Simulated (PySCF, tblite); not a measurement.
# C4H4N−: metal-cation adducts, part 2 of 3

tblite 0.8.0 and PySCF 2.14.0. Atoms count from 0.

### 11 Optimising the geometry with GFN2-xTB

This step treats C₄H₄CsN, `[C-]#CCC=N.[Cs+]`.

Job settings and geometry (Å):

```
{"job": {"kind": "relax", "xc": "GFN2-xTB", "basis": "xTB"}, "charge": 0, "multiplicity": 1}
C      2.412700     1.365700    -0.578600
C      1.592900     0.490800    -0.215500
C      0.621300    -0.528600     0.205200
C     -0.774200     0.004000    -0.175800
N     -1.744200     0.061200     0.692100
H      0.583900    -0.764500     1.270100
H      0.747300    -1.485800    -0.331900
H     -0.830700     0.355400    -1.189800
H     -2.543100     0.491000     0.219300
Cs     4.458700     3.882300    -1.254500
```

Output:

```text
step      E/eV     max force
  0    -369.25164    3.717
  1    -369.17009    8.765
  2    -369.45216    1.447
  3    -369.47179    1.503
  4    -369.49845    0.636
  5    -369.52914    0.676
  6    -369.56311    1.208
  7    -369.60860    1.108
  8    -369.64508    0.657
  9    -369.67949    0.662
 10    -369.70633    0.636
 11    -369.72951    0.611
 12    -369.74291    0.285
 13    -369.74864    0.172
 14    -369.75086    0.149
 15    -369.75211    0.112
 16    -369.75323    0.087
 17    -369.75389    0.070
 18    -369.75419    0.046
 19    -369.75435    0.032
 20    -369.75449    0.034
 21    -369.75459    0.031
 22    -369.75467    0.032
 23    -369.75474    0.037
 24    -369.75486    0.044
 25    -369.75499    0.047
 26    -369.75513    0.048
 27    -369.75527    0.037
 28    -369.75543    0.059
 29    -369.75566    0.079
 30    -369.75591    0.064
 31    -369.75614    0.049
 32    -369.75635    0.047
 33    -369.75659    0.076
 34    -369.75689    0.090
 35    -369.75714    0.059
 36    -369.75728    0.041
 37    -369.75738    0.033
 38    -369.75748    0.049
 39    -369.75758    0.045
 40    -369.75764    0.020
 41    -369.75766    0.012
 42    -369.75767    0.015
 43    -369.75770    0.030
 44    -369.75774    0.038
 45    -369.75779    0.030
 46    -369.75781    0.014
 47    -369.75782    0.012
 48    -369.75783    0.012
 49    -369.75784    0.024
 50    -369.75787    0.035
 51    -369.75792    0.041
 52    -369.75799    0.038
 53    -369.75807    0.031
 54    -369.75815    0.027
 55    -369.75821    0.031
 56    -369.75827    0.035
 57    -369.75832    0.025
 58    -369.75837    0.020
 59    -369.75840    0.014
 60    -369.75841    0.012
 61    -369.75842    0.017
 62    -369.75844    0.014
 63    -369.75848    0.015
 64    -369.75850    0.015
 65    -369.75852    0.016
 66    -369.75853    0.010
 67    -369.75854    0.007
```

Step by step: (not every step is listed) (the energy doesn't fall at every step)

```
step  energy from step 0 (eV)  largest force (eV/Å)
   0                   0.0000                3.7169
   1                   0.0815                8.7646
   2                  -0.2005                1.4466
   3                  -0.2201                1.5031
   4                  -0.2468                0.6359
   5                  -0.2775                0.6757
   6                  -0.3115                1.2075
   7                  -0.3570                1.1077
   8                  -0.3934                0.6571
  13                  -0.4970                0.1725
  18                  -0.5025                0.0464
  23                  -0.5031                0.0368
  28                  -0.5038                0.0589
  33                  -0.5050                0.0757
  38                  -0.5058                0.0490
  43                  -0.5061                0.0298
  48                  -0.5062                0.0122
  53                  -0.5064                0.0311
  58                  -0.5067                0.0198
  62                  -0.5068                0.0142
  63                  -0.5068                0.0154
  64                  -0.5069                0.0150
  65                  -0.5069                0.0156
  66                  -0.5069                0.0099
  67                  -0.5069                0.0066
```

Close pairs (by a distance rule), those that changed most:

```
  bond  before (Å)  after (Å)  change (Å)
C0–Cs9       3.313      2.771      -0.542
 C2–C3       1.542      1.486      -0.055
 C3–N4       1.303      1.258      -0.045
 C0–C1       1.253      1.208      -0.044
 C3–H7       1.075      1.103      +0.028
 C2–H6       1.105      1.096      -0.009
 C1–C2       1.470      1.474      +0.005
 N4–H8       1.023      1.019      -0.004
```

The end geometry stands in the next job.

### 12 Infrared spectrum with GFN2-xTB

Job settings and geometry (Å):

```
{"job": {"kind": "ir", "xc": "GFN2-xTB", "basis": "xTB"}, "charge": 0, "multiplicity": 1}
C      2.374751     1.421914    -0.540404
C      1.589792     0.562241    -0.216040
C      0.624166    -0.486956     0.158595
C     -0.732571    -0.006152    -0.211780
N     -1.609291     0.206115     0.664367
H      0.668062    -0.686419     1.232138
H      0.857671    -1.403322    -0.395877
H     -0.869047     0.179970    -1.290098
H     -2.493745     0.573803     0.317183
Cs     4.114840     3.510352    -1.077608
```

Output:

```text
mode    cm-1     km/mol
  1      32.7      9.15
  2      60.8     29.00
  3      92.3     27.28
  4     136.4      4.87
  5     202.1     21.94
  6     308.5      2.43
  7     413.9     32.83
  8     442.2     13.23
  9     728.0     35.07
 10     929.4      1.31
 11     962.9      1.34
 12    1006.8     33.80
 13    1031.2     45.64
 14    1105.0     18.72
 15    1224.9      4.52
 16    1254.1     29.60
 17    1376.9     36.38
 18    1433.8      0.87
 19    1722.0    272.85
 20    2236.2      6.99
 21    2791.2    164.01
 22    2905.8     63.27
 23    2962.7     49.62
 24    3316.1     51.38
ZPE 171.520  H(298)-E 194.472  G(298)-E 80.853 kJ/mol  S 381.08 J/(mol K)
```

Which atoms move in the most intense modes:

```
cm⁻¹  km/mol                               atoms
 728    35.1           H8 41 %, C3 21 %, H7 15 %
1031    45.6           C2 31 %, H8 24 %, C3 22 %
1377    36.4  H7 53 %, N4 15 %, C3 13 %, H8 13 %
1722   272.9                    C3 59 %, N4 36 %
2791   164.0                             H7 93 %
2906    63.3                             H6 93 %
2963    49.6                             H5 93 %
3316    51.4                             H8 93 %
```

### 13 Relaxing the molecule with GFN2-xTB

This step treats C4H4NNa, `[C-]#CCC=N.[Na+]`.

Job settings and geometry (Å):

```
{"job": {"kind": "relax", "xc": "GFN2-xTB", "basis": "xTB"}, "charge": 0, "multiplicity": 1}
C      2.412700     1.365700    -0.578600
C      1.592900     0.490800    -0.215500
C      0.621300    -0.528600     0.205200
C     -0.774200     0.004000    -0.175800
N     -1.744200     0.061200     0.692100
H      0.583900    -0.764500     1.270100
H      0.747300    -1.485800    -0.331900
H     -0.830700     0.355400    -1.189800
H     -2.543100     0.491000     0.219300
Na    -2.156700    -1.830100    -1.200800
```

Output:

```text
step      E/eV     max force
  0    -367.88728    3.832
  1    -367.87605    8.240
  2    -368.11356    1.502
  3    -368.13476    0.951
  4    -368.15246    0.572
  5    -368.17130    0.612
  6    -368.18225    0.451
  7    -368.18961    0.230
  8    -368.19454    0.289
  9    -368.19967    0.260
 10    -368.20541    0.310
 11    -368.21291    0.308
 12    -368.22086    0.266
 13    -368.22780    0.285
 14    -368.23372    0.260
 15    -368.24118    0.293
 16    -368.25214    0.385
 17    -368.26535    0.538
 18    -368.27839    0.469
 19    -368.29370    0.407
 20    -368.31245    0.550
 21    -368.33525    0.699
 22    -368.36608    0.560
 23    -368.41142    0.465
 24    -368.45496    0.418
 25    -368.47396    0.458
 26    -368.49732    0.507
 27    -368.51561    0.354
 28    -368.53138    0.319
 29    -368.55044    0.494
 30    -368.56510    0.429
 31    -368.58336    0.401
 32    -368.59817    0.345
 33    -368.61238    0.375
 34    -368.63397    0.463
 35    -368.66791    0.547
 36    -368.70400    0.570
 37    -368.72839    0.841
 38    -368.74201    0.839
 39    -368.75369    0.440
 40    -368.76888    0.504
 41    -368.78806    0.352
 42    -368.82535    0.331
 43    -368.85495    0.331
 44    -368.88332    0.373
 45    -368.89583    0.320
 46    -368.91300    0.479
 47    -368.92716    0.423
 48    -368.93858    1.185
 49    -368.96272    0.478
 50    -368.98964    0.600
 51    -369.03760    0.833
 52    -369.09821    1.171
 53    -369.13532    1.120
 54    -369.21591    1.006
 55    -369.28183    1.222
 56    -369.38742    1.880
 57    -369.51870    2.535
 58    -369.70625    2.586
 59    -369.86456    3.335
 60    -369.98915    1.373
 61    -370.03084    2.153
 62    -370.13492    1.939
 63    -370.17681    1.893
 64    -370.21978    0.914
 65    -370.24988    0.635
 66    -370.26312    0.301
 67    -370.26862    0.167
 68    -370.27013    0.125
 69    -370.27303    0.149
 70    -370.27576    0.174
 71    -370.27858    0.184
 72    -370.28232    0.206
 73    -370.28831    0.311
 74    -370.29577    0.322
 75    -370.30579    0.340
 76    -370.31705    0.487
 77    -370.32631    0.270
 78    -370.31853    1.401
 79    -370.33528    0.177
 80    -370.33802    0.184
 81    -370.34105    0.182
 82    -370.34268    0.193
 83    -370.34466    0.170
 84    -370.34619    0.152
 85    -370.34831    0.131
 86    -370.35005    0.179
 87    -370.35114    0.151
 88    -370.35246    0.267
 89    -370.35438    0.169
 90    -370.35642    0.117
 91    -370.35801    0.129
 92    -370.36037    0.174
 93    -370.36180    0.179
 94    -370.36369    0.181
 95    -370.36500    0.183
 96    -370.36597    0.150
 97    -370.36700    0.132
 98    -370.36870    0.175
 99    -370.37165    0.227
100    -370.37567    0.439
101    -370.38223    0.376
102    -370.38991    0.398
103    -370.40176    0.533
104    -370.39033    0.823
105    -370.41180    0.271
106    -370.41677    0.272
107    -370.42759    0.454
108    -370.43566    0.281
109    -370.44579    0.536
110    -370.44118    0.965
111    -370.45417    0.193
112    -370.45703    0.204
113    -370.45934    0.422
114    -370.46197    0.158
115    -370.46448    0.221
116    -370.46747    0.317
117    -370.47061    0.239
118    -370.47265    0.242
119    -370.47387    0.098
120    -370.47437    0.181
121    -370.47485    0.090
122    -370.47529    0.070
123    -370.47613    0.072
124    -370.47647    0.067
125    -370.47679    0.057
126    -370.47695    0.053
127    -370.47713    0.060
128    -370.47728    0.043
129    -370.47737    0.026
130    -370.47742    0.017
131    -370.47745    0.015
132    -370.47748    0.017
133    -370.47749    0.015
134    -370.47751    0.013
135    -370.47752    0.013
136    -370.47754    0.010
```

Along the way: (not every step is listed) (the energy doesn't fall at every step)

```
step  energy from step 0 (eV)  largest force (eV/Å)
   0                   0.0000                3.8317
   1                   0.0112                8.2403
   2                  -0.2263                1.5019
   3                  -0.2475                0.9512
   4                  -0.2652                0.5724
   5                  -0.2840                0.6123
   6                  -0.2950                0.4514
   7                  -0.3023                0.2301
   8                  -0.3073                0.2890
  20                  -0.4252                0.5503
  32                  -0.7109                0.3451
  44                  -0.9960                0.3733
  56                  -1.5001                1.8797
  68                  -2.3829                0.1252
  80                  -2.4507                0.1844
  92                  -2.4731                0.1744
 104                  -2.5031                0.8233
 116                  -2.5802                0.3172
 128                  -2.5900                0.0426
 131                  -2.5902                0.0153
 132                  -2.5902                0.0175
 133                  -2.5902                0.0154
 134                  -2.5902                0.0134
 135                  -2.5902                0.0130
 136                  -2.5903                0.0100
```

Distances of close pairs at the start and the end, largest changes first:

```
  bond  before (Å)  after (Å)  change (Å)
C0–Na9       5.611      2.147      -3.464
C1–Na9       4.519      2.416      -2.103
C3–Na9       2.515      3.430      +0.915
 C2–C3       1.542      1.484      -0.057
 C3–N4       1.303      1.262      -0.041
 C0–C1       1.253      1.216      -0.036
 C3–H7       1.075      1.101      +0.026
N4–Na9       2.707      2.691      -0.016
```

The final coordinates are the input of the step that follows.

### 14 Infrared spectrum with GFN2-xTB

Job settings and geometry (Å):

```
{"job": {"kind": "ir", "xc": "GFN2-xTB", "basis": "xTB"}, "charge": 0, "multiplicity": 1}
C      1.528731    -0.130864     1.731279
C      1.023454    -0.235496     0.629892
C      0.544098    -0.383969    -0.751144
C     -0.923292    -0.203404    -0.880836
N     -1.675129     0.051450     0.100210
H      0.791149    -1.377314    -1.149810
H      1.026627     0.344986    -1.415897
H     -1.306243    -0.309579    -1.907721
H     -2.656310     0.147036    -0.146421
Na    -0.443865     0.256241     2.484655
```

Output:

```text
mode    cm-1     km/mol
  1      77.6     22.74
  2      82.1     45.01
  3     149.8     10.17
  4     171.0      3.86
  5     271.5      2.73
  6     361.6      5.96
  7     405.1     26.02
  8     615.4     48.63
  9     634.6     18.48
 10     892.9      1.18
 11     900.2      3.85
 12     997.0     35.82
 13    1019.2      7.03
 14    1111.6      0.11
 15    1193.3     42.44
 16    1297.4      0.72
 17    1380.4     38.80
 18    1406.6     14.39
 19    1701.1    175.12
 20    2160.8      1.73
 21    2811.0    175.05
 22    2866.9     32.47
 23    2897.1     61.89
 24    3350.5     15.90
ZPE 171.991  H(298)-E 193.601  G(298)-E 89.936 kJ/mol  S 347.69 J/(mol K)
```

The strongest bands and the atoms that carry them (share of the mass-weighted mode):

```
cm⁻¹  km/mol                                atoms
  82    45.0  C0 36 %, Na9 20 %, C2 15 %, N4 12 %
 615    48.6   H8 34 %, H7 23 %, H6 13 %, H5 13 %
 997    35.8                     H8 43 %, H7 38 %
1193    42.4   H8 40 %, H7 20 %, H5 14 %, H6 14 %
1380    38.8   H7 44 %, H8 20 %, N4 16 %, C3 15 %
1701   175.1                     C3 60 %, N4 36 %
2811   175.1                              H7 93 %
2897    61.9                     H6 51 %, H5 44 %
```

### 15 Optimising the geometry at B3LYP/6-31G*

This step treats C₄H₄NNa, `[C-]#CCC=N.[Na+]`.

The job, as its differences from that of step 14:

```diff
@@ -1,2 +1,2 @@
-{"job": {"kind": "ir", "xc": "GFN2-xTB", "basis": "xTB"}, "charge": 0, "multiplicity": 1}
+{"job": {"xc": "B3LYP", "basis": "6-31G*", "grid": 1, "kind": "geom"}, "charge": 0, "multiplicity": 1}
 C      1.528731    -0.130864     1.731279
```

Output:

```text
step   0  E = -371.78484578  max force = 0.048382
step   1  E = -371.79072374  max force = 0.008609
step   2  E = -371.79041030  max force = 0.016964
step   3  E = -371.79176046  max force = 0.004992
step   4  E = -371.79212091  max force = 0.001401
step   5  E = -371.79212933  max force = 0.000257
optimisation converged
```

It took 41 s on 1 thread of Intel Xeon at 2.70GHz, shared host.

Along the way: (the energy doesn't fall at every step)

```
step  energy from step 0 (eV)  largest force component (eV/Å)
   0                   0.0000                          2.4879
   1                  -0.1599                          0.4427
   2                  -0.1514                          0.8723
   3                  -0.1882                          0.2567
   4                  -0.1980                          0.0720
   5                  -0.1982                          0.0132
```

Distances of close pairs at the start and the end, largest changes first:

```
  bond  before (Å)  after (Å)  change (Å)
N4–Na9       2.691      2.403      -0.289
C0–Na9       2.147      2.273      +0.126
C1–Na9       2.416      2.498      +0.083
 C0–C1       1.216      1.243      +0.027
 C2–C3       1.484      1.510      +0.026
 C3–N4       1.262      1.281      +0.019
 C2–H6       1.098      1.105      +0.007
 C1–C2       1.469      1.463      -0.006
```

The final coordinates are the input of the step that follows.

```
                         at the end point                value
  point group (found at 0.08 Å tolerance)                   Cs
rotational constants (GHz, main isotopes)  4.449, 3.231, 1.893
                        dipole moment (D)                 7.66
```

### 16 Single point (C₄H₄NNa): M06-2X/ma-def2-TZVP

Geometry: B3LYP/6-31G*.

Job settings and geometry (Å):

```
{"job": {"kind": "sp", "xc": "M06-2X", "basis": "ma-def2-TZVP", "grid": 3}, "charge": 0, "multiplicity": 1}
C      1.552916    -0.135944     1.784316
C      1.141736    -0.254832     0.617410
C      0.585425    -0.380750    -0.729798
C     -0.910123    -0.194894    -0.831276
N     -1.679302     0.057196     0.161669
H      0.799034    -1.364352    -1.185126
H      1.028308     0.341148    -1.439124
H     -1.312593    -0.293013    -1.848863
H     -2.650025     0.141678    -0.146843
Na    -0.625214     0.240164     2.313092
```

Output:

```text
coarse grid: 41840 points
cycle   1  E = -371.6623570916  dE =  7.871e-01  |g| = 5.845e-01  |ddm| = 3.362e+00
cycle   2  E = -371.6034236297  dE =  5.893e-02  |g| = 7.803e-01  |ddm| = 2.602e+00
cycle   3  E = -371.7606600392  dE = -1.572e-01  |g| = 1.253e-01  |ddm| = 1.425e+00
cycle   4  E = -371.7639373314  dE = -3.277e-03  |g| = 5.873e-02  |ddm| = 2.973e-01
cycle   5  E = -371.7647296150  dE = -7.923e-04  |g| = 1.688e-02  |ddm| = 1.217e-01
cycle   6  E = -371.7647893856  dE = -5.977e-05  |g| = 5.289e-03  |ddm| = 2.475e-02
cycle   7  E = -371.7647965405  dE = -7.155e-06  |g| = 1.424e-03  |ddm| = 1.850e-02
final grid: 127712 points
cycle   8  E = -371.7658265962  dE = -1.062e-05  |g| = 2.556e-03  |ddm| = 8.523e-02
cycle   9  E = -371.7658259064  dE =  6.897e-07  |g| = 3.322e-03  |ddm| = 1.039e-02
cycle  10  E = -371.7658280678  dE = -2.161e-06  |g| = 3.482e-04  |ddm| = 4.039e-03
cycle  11  E = -371.7658280947  dE = -2.696e-08  |g| = 1.833e-04  |ddm| = 8.357e-04
cycle  12  E = -371.7658281026  dE = -7.903e-09  |g| = 8.539e-05  |ddm| = 4.353e-04
converged SCF energy = -371.7658281026
```

Wall time 43 s (1 thread of Intel Xeon at 2.70GHz, shared host); peak memory 0.72 GiB.

### 17 Optimising the geometry with GFN2-xTB

This step treats C4H4NNa, `[C-]#CCC=N.[Na+]`.

Job settings and geometry (Å):

```
{"job": {"kind": "relax", "xc": "GFN2-xTB", "basis": "xTB"}, "charge": 0, "multiplicity": 1}
C      2.412700     1.365700    -0.578600
C      1.592900     0.490800    -0.215500
C      0.621300    -0.528600     0.205200
C     -0.774200     0.004000    -0.175800
N     -1.744200     0.061200     0.692100
H      0.583900    -0.764500     1.270100
H      0.747300    -1.485800    -0.331900
H     -0.830700     0.355400    -1.189800
H     -2.543100     0.491000     0.219300
Na     3.949000     3.264000    -1.085600
```

Output:

```text
step      E/eV     max force
  0    -369.94028    3.675
  1    -369.86867    8.487
  2    -370.14233    1.464
  3    -370.16417    1.539
  4    -370.19532    0.750
  5    -370.24053    0.908
  6    -370.28439    1.426
  7    -370.33503    1.091
  8    -370.35681    0.428
  9    -370.36923    0.300
 10    -370.37457    0.297
 11    -370.37833    0.173
 12    -370.38030    0.094
 13    -370.38106    0.066
 14    -370.38141    0.058
 15    -370.38172    0.053
 16    -370.38201    0.058
 17    -370.38222    0.043
 18    -370.38237    0.044
 19    -370.38252    0.044
 20    -370.38271    0.046
 21    -370.38289    0.044
 22    -370.38306    0.048
 23    -370.38322    0.049
 24    -370.38339    0.051
 25    -370.38356    0.046
 26    -370.38370    0.040
 27    -370.38383    0.037
 28    -370.38400    0.058
 29    -370.38419    0.063
 30    -370.38436    0.041
 31    -370.38448    0.033
 32    -370.38458    0.037
 33    -370.38469    0.054
 34    -370.38480    0.047
 35    -370.38488    0.027
 36    -370.38493    0.019
 37    -370.38497    0.031
 38    -370.38503    0.040
 39    -370.38508    0.029
 40    -370.38512    0.019
 41    -370.38515    0.019
 42    -370.38520    0.037
 43    -370.38528    0.053
 44    -370.38538    0.047
 45    -370.38543    0.026
 46    -370.38546    0.014
 47    -370.38548    0.022
 48    -370.38551    0.036
 49    -370.38556    0.042
 50    -370.38560    0.028
 51    -370.38562    0.010
 52    -370.38563    0.006
```

The steps of the relaxation: (not every step is listed) (the energy doesn't fall at every step)

```
step  energy from step 0 (eV)  largest force (eV/Å)
   0                   0.0000                3.6748
   1                   0.0716                8.4870
   2                  -0.2021                1.4635
   3                  -0.2239                1.5390
   4                  -0.2550                0.7501
   5                  -0.3003                0.9081
   6                  -0.3441                1.4256
   7                  -0.3948                1.0905
   8                  -0.4165                0.4281
  11                  -0.4381                0.1729
  14                  -0.4411                0.0580
  17                  -0.4419                0.0431
  20                  -0.4424                0.0457
  23                  -0.4429                0.0488
  26                  -0.4434                0.0404
  29                  -0.4439                0.0632
  32                  -0.4443                0.0368
  35                  -0.4446                0.0270
  38                  -0.4447                0.0401
  41                  -0.4449                0.0193
  44                  -0.4451                0.0472
  47                  -0.4452                0.0220
  48                  -0.4452                0.0364
  49                  -0.4453                0.0418
  50                  -0.4453                0.0276
  51                  -0.4453                0.0105
  52                  -0.4454                0.0059
```

Distances of close pairs at the start and the end, largest changes first:

```
  bond  before (Å)  after (Å)  change (Å)
C0–Na9       2.494      2.164      -0.331
 C2–C3       1.542      1.488      -0.053
 C3–N4       1.303      1.256      -0.046
 C0–C1       1.253      1.208      -0.045
 C3–H7       1.075      1.102      +0.027
 C2–H6       1.105      1.096      -0.009
 N4–H8       1.023      1.019      -0.004
 C1–C2       1.470      1.471      +0.001
```

The end geometry stands in the next job.

(Continued in part 3 of 3.)
